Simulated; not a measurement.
# ZrTiO4: the cell at several levels of theory, part 2 of 3

The system is ZrTiO4 built on the tetragonal host prototype, a generated structure that needn't be the ground state.

Plane waves.

### 3 r2SCAN: cell and atoms

Start: the result of step 2.

input.yaml

```yaml
crystal:
  lattice:
    - [3.5127754661, 0.0, 0.0]
    - [0.0, 3.5127754661, 0.0]
    - [0.0, 0.0, 5.2828432823]
  atoms:
    - { symbol: Ti, position: [0.0, 0.0, 0.0] }
    - { symbol: Zr, position: [0.5, 0.5, 0.5] }
    - { symbol: O, position: [0.5, 0.0, 0.3122688662] }
    - { symbol: O, position: [0.5, 0.0, 0.8357935226] }
    - { symbol: O, position: [0.0, 0.5, 0.6877311338] }
    - { symbol: O, position: [0.0, 0.5, 0.1642064774] }
kpoints:
  mp_grid: { grid: [6, 6, 4] }
hamiltonian:
  xc: r2scan
scf:
  occupations: { method: fermi_dirac, width: 0.02 }
relax:
  f_tol: 0.005
  cell: {}
```

On the command line:

```bash
> dft run input.yaml --threads 4 --pin off --max-ram 6451MiB --backend cpu --events-out ev --progress --plain --runs-dir out
```

The program printed:

```text
Warning: RAYON_NUM_THREADS=4 ignored (pool sized by the plan → 4); use --threads N
Engine: dft, aarch64-unknown-linux-gnu
Pseudopotentials: kind: paw
Pseudopotential: Ti, paw, valence charge 12, recommended cutoff 500 eV (meta_gga), Ti.paw
Pseudopotential: Zr, paw, valence charge 12, recommended cutoff 500 eV (meta_gga), Zr.paw
Pseudopotential: O, paw, valence charge 6, recommended cutoff 500 eV (meta_gga), O.paw
Functional definition: r2SCAN
  parameter k0 = 0.174
  parameter k1 = 0.065
  parameter a1 = 4.9479
  exchange = r2scan_x(k0 = k0, k1 = k1, a1 = a1)
  correlation = r2scan_c
Crystal: 6 atoms, lattice volume = 65.188 Å³
Basis set: ecut = 500 eV, 1675 PW (Γ), exchange–correlation on 108×108×160 points (64 copies of the dense FFT grid, shifted against one another)
Bands: 30, of which v1, the nominal top of the filled ones, is band 24 counted from 1 (23 counted from 0)
Symmetry: 8 space group operations
Space group: P-4m2 (ITA 115), of the structure as read, at distance tolerance 4.0e-5 Å
k-points: 30 of 144 (time reversal used)
Non-local potential: Ti, projectors of the file, l = 0: 3, l = 1: 2, l = 2: 3, l = 3: 1
Non-local potential: Zr, projectors of the file, l = 0: 3, l = 1: 2, l = 2: 2, l = 3: 2
Non-local potential: O, projectors of the file, l = 0: 2, l = 1: 2, l = 2: 1
PAW form: soft (Blöchl's): semilocal exchange-correlation on the pseudo side does not see the compensation charge
PAW frozen core: Ti, regenerated for the run's functional (the file was generated under x = pbe(κ = 0.804, μ = 0.2195149727645171), c = pbe(β = 0.06672455060314922))
PAW frozen core: Zr, regenerated for the run's functional (the file was generated under x = pbe(κ = 0.804, μ = 0.2195149727645171), c = pbe(β = 0.06672455060314922))
PAW frozen core: O, regenerated for the run's functional (the file was generated under x = pbe(κ = 0.804, μ = 0.2195149727645171), c = pbe(β = 0.06672455060314922))
PAW one-centre angular grid: Ti, 590 points (default); XC on 160 Gauss nodes
PAW one-centre angular grid: Zr, 590 points (default); XC on 160 Gauss nodes
PAW one-centre angular grid: O, 302 points (default); XC on 160 Gauss nodes
Initial density: superposition of atomic densities (neutral atoms: chi_scale 0, normalization atom), corrected by the library's trained network
Initial wavefunctions: pseudopotential atomic-orbital guess
Functional: x = r2scan, c = r2scan; τ floored in thin density (d = 2e-4 eV/Å³)
SCF iter   1: F=—  HF=-8983.659790 eV  |F-HF|=—  |Δ(HF+E_count)|=         —  Δρ=2.35e-2  dr2=4.38e-1  dr2_τ=3.88e-1  ethr=1.77e-3  ⟨swp⟩=6.0  Hψ=3840  notcnv=0
preconditioner: auto → Resta (q_TF=auto, 2.593 Å⁻¹)  ε∞=5.0  [insulator: Δε(μ)=3.314 eV  Ē_g=14.159 eV  σ=0.020 eV  W_gap=1.00  n_scr=20 (ndim 8)  ℏωp=28.4 eV  f_vac=0.014  D(μ)=0.00/eV (n_scr^D=0)  ε∞_Penn≈5.0]
SCF iter   2: F=—  HF=-8983.737976 eV  |F-HF|=—  |Δ(HF+E_count)|=   7.82e-2  Δρ=1.30e-2  dr2=7.83e-2  dr2_τ=2.55e-2  ethr=9.13e-4  ⟨swp⟩=3.0  Hψ=1949  notcnv=0  defer=54
SCF iter   3: F=—  HF=-8983.728722 eV  |F-HF|=—  |Δ(HF+E_count)|=   9.25e-3  Δρ=4.51e-3  dr2=8.65e-3  dr2_τ=8.47e-4  ethr=1.63e-4  ⟨swp⟩=2.2  Hψ=1338  notcnv=0  defer=24
automatic band count: iteration 3 solves 29 bands in place of 30: the levels show a gap, and the empty bands left out lie too high to hold charge; the band table lists the bands solved (type scf.n_extra_bands for more)
SCF iter   4: F=—  HF=-8983.728448 eV  |F-HF|=—  |Δ(HF+E_count)|=   2.74e-4  Δρ=1.82e-3  dr2=1.59e-3  dr2_τ=3.00e-4  ethr=1.80e-5  ⟨swp⟩=2.0  Hψ=1399  notcnv=0  defer=24
SCF iter   5: F=—  HF=-8983.728325 eV  |F-HF|=—  |Δ(HF+E_count)|=   1.23e-4  Δρ=4.65e-4  dr2=1.15e-4  dr2_τ=1.18e-5  ethr=3.32e-6  ⟨swp⟩=2.0  Hψ=1332  notcnv=0  defer=24
SCF iter   6: F=—  HF=-8983.728338 eV  |F-HF|=—  |Δ(HF+E_count)|=   1.31e-5  Δρ=2.85e-4  dr2=6.25e-5  dr2_τ=3.71e-6  ethr=2.40e-7  ⟨swp⟩=2.8  Hψ=1530  notcnv=0  defer=24
SCF iter   7: F=—  HF=-8983.728332 eV  |F-HF|=—  |Δ(HF+E_count)|=   6.17e-6  Δρ=9.41e-5  dr2=7.48e-6  dr2_τ=1.11e-7  ethr=1.30e-7  ⟨swp⟩=2.3  Hψ=1195  notcnv=0  defer=24
SCF iter   8: F=—  HF=-8983.728331 eV  |F-HF|=—  |Δ(HF+E_count)|=   1.11e-6  Δρ=1.46e-5  dr2=1.97e-7  dr2_τ=1.82e-8  ethr=1.56e-8  ⟨swp⟩=2.1  Hψ=1182  notcnv=0  defer=24
SCF iter   9: F=-8983.728331 eV  HF=-8983.728331 eV  |F-HF|=3.99e-8  |Δ(HF+E_count)|=   2.07e-9  Δρ=7.83e-6  dr2=4.84e-8  dr2_τ=1.49e-9  ethr=2.08e-10  ⟨swp⟩=4.0  Hψ=2740  notcnv=0
SCF 1 converged in 9 iterations: F = -8983.728331 eV  dr2 = 4.84e-8
relax step   1: F+E_penalty+E_count = -8983.72833086 eV  Δ(F+E_penalty+E_count) = +0.000e0 eV  max|allowed force component| = 5.363e-2 eV/Å  Δτ_max = 0.0000 Å  P = -4.716 GPa  Ω = 65.188 Å³  (9 SCF iters, dr2 threshold 1.00e-7 eV, accepted)
Crystal: 6 atoms, lattice volume = 63.615 Å³
Basis set: ecut = 500 eV, 1611 PW (Γ), exchange–correlation on 108×108×160 points (64 copies of the dense FFT grid, shifted against one another)
Initial density: handed on by an earlier stage of this run
Initial wavefunctions: those handed on with the density
iter 1 solved again at ethr=2.18e-5 eV; its pass at ethr=3.10e-3 eV (dr2=1.05e-2 eV) is discarded
SCF iter   1: F=—  HF=-8983.733635 eV  |F-HF|=—  |Δ(HF+E_count)|=         —  Δρ=4.24e-3  dr2=1.10e-2  dr2_τ=4.41e-2  ethr=2.18e-5  ⟨swp⟩=1.3  Hψ=4811  notcnv=0
automatic band count: iteration 1 solves 28 bands in place of 30: the levels show a gap, and the empty bands left out lie too high to hold charge; the band table lists the bands solved (type scf.n_extra_bands for more)
preconditioner: auto → Resta (q_TF=auto, 2.603 Å⁻¹)  ε∞=5.6  [insulator: Δε(μ)=2.894 eV  Ē_g=13.360 eV  σ=0.020 eV  W_gap=1.00  n_scr=20 (ndim 8)  ℏωp=28.7 eV  f_vac=0.012  D(μ)=0.00/eV (n_scr^D=0)  ε∞_Penn≈5.6]
SCF iter   2: F=—  HF=-8983.752119 eV  |F-HF|=—  |Δ(HF+E_count)|=   1.85e-2  Δρ=1.90e-3  dr2=2.07e-3  dr2_τ=4.36e-4  ethr=2.18e-5  ⟨swp⟩=2.1  Hψ=1622  notcnv=0
SCF iter   3: F=—  HF=-8983.751965 eV  |F-HF|=—  |Δ(HF+E_count)|=   1.54e-4  Δρ=1.04e-3  dr2=7.20e-4  dr2_τ=4.55e-5  ethr=4.30e-6  ⟨swp⟩=2.1  Hψ=1279  notcnv=0
SCF iter   4: F=—  HF=-8983.751933 eV  |F-HF|=—  |Δ(HF+E_count)|=   3.16e-5  Δρ=6.35e-4  dr2=2.53e-4  dr2_τ=1.95e-5  ethr=1.50e-6  ⟨swp⟩=2.0  Hψ=1156  notcnv=0
SCF iter   5: F=—  HF=-8983.751900 eV  |F-HF|=—  |Δ(HF+E_count)|=   3.37e-5  Δρ=1.59e-4  dr2=2.00e-5  dr2_τ=1.26e-6  ethr=5.27e-7  ⟨swp⟩=2.0  Hψ=1248  notcnv=0
SCF iter   6: F=—  HF=-8983.751902 eV  |F-HF|=—  |Δ(HF+E_count)|=   2.59e-6  Δρ=5.88e-5  dr2=2.35e-6  dr2_τ=2.19e-7  ethr=4.18e-8  ⟨swp⟩=2.4  Hψ=1226  notcnv=0
SCF iter   7: F=-8983.751902 eV  HF=-8983.751902 eV  |F-HF|=7.35e-9  |Δ(HF+E_count)|=   1.95e-7  Δρ=1.48e-5  dr2=1.12e-7  dr2_τ=1.41e-8  ethr=1.25e-9  ⟨swp⟩=4.6  Hψ=3113  notcnv=0
SCF 2 converged in 7 iterations: F = -8983.751902 eV  dr2 = 1.12e-7
relax step   2: F+E_penalty+E_count = -8983.75190240 eV  Δ(F+E_penalty+E_count) = -2.357e-2 eV  max|allowed force component| = 1.404e-1 eV/Å  Δτ_max = 0.0120 Å  P = +0.231 GPa  Ω = 63.615 Å³  energy of the carried Pulay correction = +1.141e-3 eV  (7 SCF iters, dr2 threshold 6.00e-7 eV, accepted)
Crystal: 6 atoms, lattice volume = 63.530 Å³
iter 1 solved again at ethr=6.76e-7 eV; its pass at ethr=3.10e-3 eV (dr2=3.25e-4 eV) is discarded
SCF iter   1: F=—  HF=-8983.752910 eV  |F-HF|=—  |Δ(HF+E_count)|=         —  Δρ=6.73e-4  dr2=3.18e-4  dr2_τ=5.89e-3  ethr=6.76e-7  ⟨swp⟩=2.1  Hψ=4207  notcnv=0
automatic band count: iteration 1 solves 28 bands in place of 30: the levels show a gap, and the empty bands left out lie too high to hold charge; the band table lists the bands solved (type scf.n_extra_bands for more)
preconditioner: auto → Resta (q_TF=auto, 2.604 Å⁻¹)  ε∞=5.6  [insulator: Δε(μ)=2.833 eV  Ē_g=13.321 eV  σ=0.020 eV  W_gap=1.00  n_scr=20 (ndim 8)  ℏωp=28.7 eV  f_vac=0.015  D(μ)=0.00/eV (n_scr^D=0)  ε∞_Penn≈5.6]
SCF iter   2: F=—  HF=-8983.753103 eV  |F-HF|=—  |Δ(HF+E_count)|=   1.93e-4  Δρ=3.46e-4  dr2=8.71e-5  dr2_τ=6.78e-6  ethr=6.63e-7  ⟨swp⟩=2.0  Hψ=1310  notcnv=0
SCF iter   3: F=—  HF=-8983.753094 eV  |F-HF|=—  |Δ(HF+E_count)|=   8.53e-6  Δρ=2.12e-4  dr2=2.73e-5  dr2_τ=3.92e-6  ethr=1.81e-7  ⟨swp⟩=2.0  Hψ=1190  notcnv=0
SCF iter   4: F=—  HF=-8983.753092 eV  |F-HF|=—  |Δ(HF+E_count)|=   2.01e-6  Δρ=7.72e-5  dr2=3.21e-6  dr2_τ=4.53e-7  ethr=5.70e-8  ⟨swp⟩=2.0  Hψ=1227  notcnv=0
SCF iter   5: F=-8983.753093 eV  HF=-8983.753093 eV  |F-HF|=1.16e-7  |Δ(HF+E_count)|=   4.23e-7  Δρ=2.83e-5  dr2=3.44e-7  dr2_τ=3.66e-8  ethr=1.25e-9  ⟨swp⟩=2.9  Hψ=3346  notcnv=0
SCF 3 converged in 5 iterations: F = -8983.753093 eV  dr2 = 3.44e-7
relax step   3: F+E_penalty+E_count = -8983.75309263 eV  Δ(F+E_penalty+E_count) = -1.190e-3 eV  max|allowed force component| = 4.953e-2 eV/Å  Δτ_max = 0.0083 Å  P = +0.214 GPa  Ω = 63.530 Å³  energy of the carried Pulay correction = +1.204e-3 eV  (5 SCF iters, dr2 threshold 6.00e-7 eV, accepted)
Crystal: 6 atoms, lattice volume = 63.494 Å³
iter 1 solved again at ethr=1.91e-7 eV; its pass at ethr=3.10e-3 eV (dr2=9.16e-5 eV) is discarded
SCF iter   1: F=—  HF=-8983.753440 eV  |F-HF|=—  |Δ(HF+E_count)|=         —  Δρ=4.21e-4  dr2=8.77e-5  dr2_τ=1.37e-3  ethr=1.91e-7  ⟨swp⟩=2.0  Hψ=4651  notcnv=0
automatic band count: iteration 1 solves 28 bands in place of 30: the levels show a gap, and the empty bands left out lie too high to hold charge; the band table lists the bands solved (type scf.n_extra_bands for more)
preconditioner: auto → Resta (q_TF=auto, 2.604 Å⁻¹)  ε∞=5.7  [insulator: Δε(μ)=2.832 eV  Ē_g=13.321 eV  σ=0.020 eV  W_gap=1.00  n_scr=20 (ndim 8)  ℏωp=28.7 eV  f_vac=0.015  D(μ)=0.00/eV (n_scr^D=0)  ε∞_Penn≈5.7]
SCF iter   2: F=—  HF=-8983.753486 eV  |F-HF|=—  |Δ(HF+E_count)|=   4.64e-5  Δρ=2.44e-4  dr2=3.14e-5  dr2_τ=2.96e-6  ethr=1.83e-7  ⟨swp⟩=2.0  Hψ=1431  notcnv=0
SCF iter   3: F=—  HF=-8983.753484 eV  |F-HF|=—  |Δ(HF+E_count)|=   2.03e-6  Δρ=1.49e-4  dr2=1.41e-5  dr2_τ=1.37e-6  ethr=6.53e-8  ⟨swp⟩=2.2  Hψ=1241  notcnv=0
SCF iter   4: F=—  HF=-8983.753483 eV  |F-HF|=—  |Δ(HF+E_count)|=   9.72e-7  Δρ=3.73e-5  dr2=4.68e-7  dr2_τ=1.09e-7  ethr=2.94e-8  ⟨swp⟩=2.0  Hψ=1192  notcnv=0
SCF iter   5: F=-8983.753483 eV  HF=-8983.753483 eV  |F-HF|=6.78e-8  |Δ(HF+E_count)|=   2.84e-7  Δρ=1.85e-5  dr2=1.18e-7  dr2_τ=1.38e-8  ethr=6.03e-10  ⟨swp⟩=4.1  Hψ=2839  notcnv=0
SCF 4 converged in 5 iterations: F = -8983.753483 eV  dr2 = 1.18e-7
relax step   4: F+E_penalty+E_count = -8983.75348332 eV  Δ(F+E_penalty+E_count) = -3.907e-4 eV  max|allowed force component| = 3.861e-2 eV/Å  Δτ_max = 0.0030 Å  P = +0.120 GPa  Ω = 63.494 Å³  energy of the carried Pulay correction = +1.231e-3 eV  (5 SCF iters, dr2 threshold 2.90e-7 eV, accepted)
Crystal: 6 atoms, lattice volume = 63.448 Å³
iter 1 solved again at ethr=4.13e-7 eV; its pass at ethr=3.10e-3 eV (dr2=1.98e-4 eV) is discarded
SCF iter   1: F=—  HF=-8983.753657 eV  |F-HF|=—  |Δ(HF+E_count)|=         —  Δρ=6.34e-4  dr2=1.91e-4  dr2_τ=3.82e-3  ethr=4.13e-7  ⟨swp⟩=2.1  Hψ=4268  notcnv=0
automatic band count: iteration 1 solves 28 bands in place of 30: the levels show a gap, and the empty bands left out lie too high to hold charge; the band table lists the bands solved (type scf.n_extra_bands for more)
preconditioner: auto → Resta (q_TF=auto, 2.604 Å⁻¹)  ε∞=5.7  [insulator: Δε(μ)=2.821 eV  Ē_g=13.315 eV  σ=0.020 eV  W_gap=1.00  n_scr=20 (ndim 8)  ℏωp=28.7 eV  f_vac=0.015  D(μ)=0.00/eV (n_scr^D=0)  ε∞_Penn≈5.7]
SCF iter   2: F=—  HF=-8983.753701 eV  |F-HF|=—  |Δ(HF+E_count)|=   4.48e-5  Δρ=3.64e-4  dr2=6.49e-5  dr2_τ=6.94e-6  ethr=3.97e-7  ⟨swp⟩=2.0  Hψ=1320  notcnv=0
SCF iter   3: F=—  HF=-8983.753697 eV  |F-HF|=—  |Δ(HF+E_count)|=   4.74e-6  Δρ=2.04e-4  dr2=2.49e-5  dr2_τ=2.09e-6  ethr=1.35e-7  ⟨swp⟩=2.5  Hψ=1238  notcnv=0
SCF iter   4: F=—  HF=-8983.753696 eV  |F-HF|=—  |Δ(HF+E_count)|=   4.62e-7  Δρ=6.24e-5  dr2=1.53e-6  dr2_τ=3.18e-7  ethr=5.19e-8  ⟨swp⟩=2.0  Hψ=1304  notcnv=0
SCF iter   5: F=—  HF=-8983.753696 eV  |F-HF|=—  |Δ(HF+E_count)|=   3.37e-7  Δρ=2.68e-5  dr2=2.37e-7  dr2_τ=3.02e-8  ethr=3.19e-9  ⟨swp⟩=2.0  Hψ=1224  notcnv=0
SCF iter   6: F=-8983.753697 eV  HF=-8983.753697 eV  |F-HF|=2.51e-8  |Δ(HF+E_count)|=   1.99e-7  Δρ=1.10e-5  dr2=6.14e-8  dr2_τ=9.67e-9  ethr=1.94e-10  ⟨swp⟩=4.2  Hψ=3097  notcnv=0
SCF 5 converged in 6 iterations: F = -8983.753697 eV  dr2 = 6.14e-8
relax step   5: F+E_penalty+E_count = -8983.75369667 eV  Δ(F+E_penalty+E_count) = -2.133e-4 eV  max|allowed force component| = 1.078e-2 eV/Å  Δτ_max = 0.0058 Å  P = -0.008 GPa  Ω = 63.448 Å³  energy of the carried Pulay correction = +1.265e-3 eV  (6 SCF iters, dr2 threshold 9.32e-8 eV, accepted)
Crystal: 6 atoms, lattice volume = 63.451 Å³
iter 1 solved again at ethr=4.66e-9 eV; its pass at ethr=3.10e-3 eV (dr2=2.24e-6 eV) is discarded
SCF iter   1: F=—  HF=-8983.753704 eV  |F-HF|=—  |Δ(HF+E_count)|=         —  Δρ=7.54e-5  dr2=2.10e-6  dr2_τ=6.04e-5  ethr=4.66e-9  ⟨swp⟩=2.0  Hψ=4663  notcnv=0
automatic band count: iteration 1 solves 28 bands in place of 30: the levels show a gap, and the empty bands left out lie too high to hold charge; the band table lists the bands solved (type scf.n_extra_bands for more)
preconditioner: auto → Resta (q_TF=auto, 2.604 Å⁻¹)  ε∞=5.7  [insulator: Δε(μ)=2.816 eV  Ē_g=13.311 eV  σ=0.020 eV  W_gap=1.00  n_scr=20 (ndim 8)  ℏωp=28.7 eV  f_vac=0.015  D(μ)=0.00/eV (n_scr^D=0)  ε∞_Penn≈5.7]
SCF iter   2: F=—  HF=-8983.753708 eV  |F-HF|=—  |Δ(HF+E_count)|=   4.48e-6  Δρ=4.32e-5  dr2=6.12e-7  dr2_τ=8.90e-8  ethr=4.38e-9  ⟨swp⟩=2.0  Hψ=1473  notcnv=0
SCF iter   3: F=—  HF=-8983.753708 eV  |F-HF|=—  |Δ(HF+E_count)|=   5.48e-8  Δρ=2.33e-5  dr2=2.40e-7  dr2_τ=2.31e-8  ethr=1.28e-9  ⟨swp⟩=2.6  Hψ=1434  notcnv=0
SCF iter   4: F=-8983.753708 eV  HF=-8983.753708 eV  |F-HF|=4.51e-9  |Δ(HF+E_count)|=   2.56e-8  Δρ=6.68e-6  dr2=1.83e-8  dr2_τ=4.23e-9  ethr=5.60e-11  ⟨swp⟩=3.0  Hψ=3548  notcnv=0
SCF 6 converged in 4 iterations: F = -8983.753708 eV  dr2 = 1.83e-8
relax step   6: F+E_penalty+E_count = -8983.75370846 eV  Δ(F+E_penalty+E_count) = -1.180e-5 eV  max|allowed force component| = 5.686e-4 eV/Å  Δτ_max = 0.0008 Å  P = -0.002 GPa  Ω = 63.451 Å³  energy of the carried Pulay correction = +1.262e-3 eV  (4 SCF iters, dr2 threshold 2.69e-8 eV, accepted)
Initial wavefunctions: pseudopotential atomic-orbital guess (no wavefunctions were taken with the density)
iter 1 solved again at ethr=3.85e-8 eV; its pass at ethr=3.10e-3 eV (dr2=1.85e-5 eV) is discarded
SCF iter   1: F=—  HF=-8983.752308 eV  |F-HF|=—  |Δ(HF+E_count)|=         —  Δρ=1.08e-4  dr2=7.24e-7  dr2_τ=4.38e-6  ethr=3.85e-8  ⟨swp⟩=3.0  Hψ=6199  notcnv=0
preconditioner: auto → Resta (q_TF=auto, 2.604 Å⁻¹)  ε∞=5.3  [insulator: Δε(μ)=2.817 eV  Ē_g=13.926 eV  σ=0.020 eV  W_gap=1.00  n_scr=20 (ndim 8)  ℏωp=28.7 eV  f_vac=0.016  D(μ)=0.00/eV (n_scr^D=0)  ε∞_Penn≈5.3]
SCF iter   2: F=—  HF=-8983.752311 eV  |F-HF|=—  |Δ(HF+E_count)|=   2.95e-6  Δρ=5.63e-5  dr2=2.09e-7  dr2_τ=2.74e-7  ethr=1.51e-9  ⟨swp⟩=2.5  Hψ=1583  notcnv=0
SCF iter   3: F=—  HF=-8983.752311 eV  |F-HF|=—  |Δ(HF+E_count)|=   3.94e-7  Δρ=1.56e-5  dr2=1.21e-7  dr2_τ=2.14e-8  ethr=4.35e-10  ⟨swp⟩=2.0  Hψ=1539  notcnv=0
SCF iter   4: F=—  HF=-8983.752311 eV  |F-HF|=—  |Δ(HF+E_count)|=   1.67e-8  Δρ=1.98e-6  dr2=1.42e-9  dr2_τ=4.55e-10  ethr=2.53e-10  ⟨swp⟩=2.3  Hψ=1262  notcnv=0
SCF iter   5: F=—  HF=-8983.752311 eV  |F-HF|=—  |Δ(HF+E_count)|=  4.75e-10  Δρ=7.25e-7  dr2=1.60e-10  dr2_τ=5.11e-11  ethr=2.95e-12  ⟨swp⟩=2.0  Hψ=1373  notcnv=0
SCF iter   6: F=-8983.752311 eV  HF=-8983.752311 eV  |F-HF|=5.46e-12  |Δ(HF+E_count)|=  1.36e-10  Δρ=2.96e-7  dr2=4.72e-11  dr2_τ=7.01e-12  ethr=1.00e-12  ⟨swp⟩=4.2  Hψ=3157  notcnv=0
SCF 7 converged in 6 iterations: F = -8983.752311 eV  dr2 = 4.72e-11
relax step   7: F+E_penalty+E_count = -8983.75231089 eV  Δ(F+E_penalty+E_count) = +1.398e-3 eV  max|allowed force component| = 5.933e-4 eV/Å  Δτ_max = 0.0000 Å  P = +0.013 GPa  Ω = 63.451 Å³  stress off target by 3.84e-2 GPa  SCF on the basis re-selected at this cell (its energy is not comparable with the rows above)  (6 SCF iters)
basis re-selected at this cell: Δ(F+E_penalty+E_count) = +1.398e-3 eV, ΔP = +0.015 GPa vs the last step (what re-selecting the basis moved, of the pressure what is left beyond the Pulay correction that the steps carried, after the strain that the cell walked since its last selection, with what the two solves' SCF thresholds leave and, on support functions, any second-order correction that the steps lacked; it is no measure of the basis error at this ecutwfc). This SCF's stress stands 3.84e-2 GPa from its target on what of the cell is left free (relax.cell.stress_tol is 5.00e-2 GPa) and its largest allowed force component is 5.93e-4 eV/Å (relax.f_tol is 5.00e-3 eV/Å): within both
SCF converged after 6 iterations
Free energy (F): -8983.752311 eV
Harris-Foulkes:  -8983.752311 eV  (|F-HF|=5.46e-12)
Internal energy: -8983.752311 eV  (E = F + TS)
E sigma→0 (E₀):  -8983.752311 eV
Fermi energy:    11.616377 eV
--- Per-component energies (eV) ---
  E_band       = -284.291240
  E_kinetic    = 1315.592992
  E_local      = -2586.606046  (includes V_loc(G=0)·N_el)
  E_nonlocal   = 266.698637
  E_hartree    = 923.183203
  E_xc         = -547.185990
  E_vxc        = -773.219506  (∫ρ·V_xc dr)
  E_paw        = -4663.302724  (= ΣΔE_a)
  E_vpaw       = -401.843380  (= ΣTr[D̂ρ^β])
  E_aug_tail   = 0.004172  (compensation charges beyond the density's cutoff)
  E_vtau       = 48.715493  (kinetic-family band-sum trace: ∫τ·v_τ [+ j·A + Jᵃ·Aᵃ] dr)
  E_ewald      = -3691.590592
  E_core_change = -0.545962  (= ΣΔE_core)
  E_smearing   = -0.000000  (= −TS)
  E_closure    = -0.000000  (closes the sum)
  Σ components = -8983.752311   (vs F -8983.752311, Δ=0.00e0)
--- Forces (eV/Å), atoms counted from 1 ---
  atom   1  Ti     0.00000000    -0.00000000     0.00000000
  atom   2  Zr     0.00000000    -0.00000000    -0.00000000
  atom   3  O     -0.00000000     0.00000000     0.00021867
  atom   4  O      0.00000000    -0.00000000    -0.00059334
  atom   5  O     -0.00000000     0.00000000    -0.00021867
  atom   6  O      0.00000000    -0.00000000     0.00059334
  max |Σ_I F_I| component: 3.79e-16 eV/Å
--- Stress (GPa, compression-positive) ---
        0.000673       0.000000      -0.000000
        0.000000       0.000673      -0.000000
       -0.000000      -0.000000       0.038411
  P = ⅓ Tr σ = 0.0133 GPa (0.133 kbar)
--- Relaxed structure (6 steps of the walk, 6 accepted, 1 SCFs on fresh bases) ---
  F+E_penalty+E_count = -8983.75231089 eV   max|allowed force component| = 5.933e-4 eV/Å   (the final SCF, on the basis selected at the relaxed cell)
  cell:  # Å, volume = 63.4507 Å³
    - [3.490385588373769, -1.6810012645912417e-34, -2.3113767388129574e-34]
    - [-1.6810012645912417e-34, 3.490385588373769, 0.0]
    - [-3.476066487978286e-34, 0.0, 5.208222806901836]
  atoms:
    - { symbol: Ti, position: [2.7556000208342666e-35, 2.57656780118068e-85, 5.814872770630771e-20] }
    - { symbol: Zr, position: [0.49999999999999994, 0.49999999999999994, 0.49999999999999994] }
    - { symbol: O, position: [0.49999999999999994, 1.477457573384433e-69, 0.30803900878416607] }
    - { symbol: O, position: [0.49999999999999994, 3.990399988024398e-69, 0.8319689709584286] }
    - { symbol: O, position: [1.7832872673689114e-34, 0.49999999999999994, 0.6919609912158338] }
    - { symbol: O, position: [-1.3563834299443264e-35, 0.49999999999999994, 0.16803102904157122] }
```

Wall time 20 s (4 threads of Arm Neoverse V1, shared host); peak memory 0.49 GiB.

Ionic steps:

```
step  energy change (meV/atom)  largest force (eV/Å)  pressure (GPa)  volume (Å³/atom)
   1                       0.0                0.0536           -4.72            10.865
   2                      -3.9                0.1404            0.23            10.603
   3                      -4.1                0.0495            0.21            10.588
   4                      -4.2                0.0386            0.12            10.582
   5                      -4.2                0.0108           -0.01            10.575
   6                      -4.2                0.0006            0.00            10.575
   7                      -4.0                0.0006            0.01            10.575
```

Step 7 solves the same cell on a plane-wave basis chosen anew, so the energy can jump there without a move.

The table lists every geometry solved, with passes on a fresh basis, whose energies don't compare exactly with the rows above.

```
                       before   after   change
                a (Å)   3.513   3.490  -0.64 %
                c (Å)   5.283   5.208  -1.41 %
     volume (Å³/atom)  10.865  10.575  -2.67 %
shortest distance (Å)   1.959   1.952  -0.34 %
          space group   P-4m2   P-4m2     same
```

(Continued in part 3 of 3.)
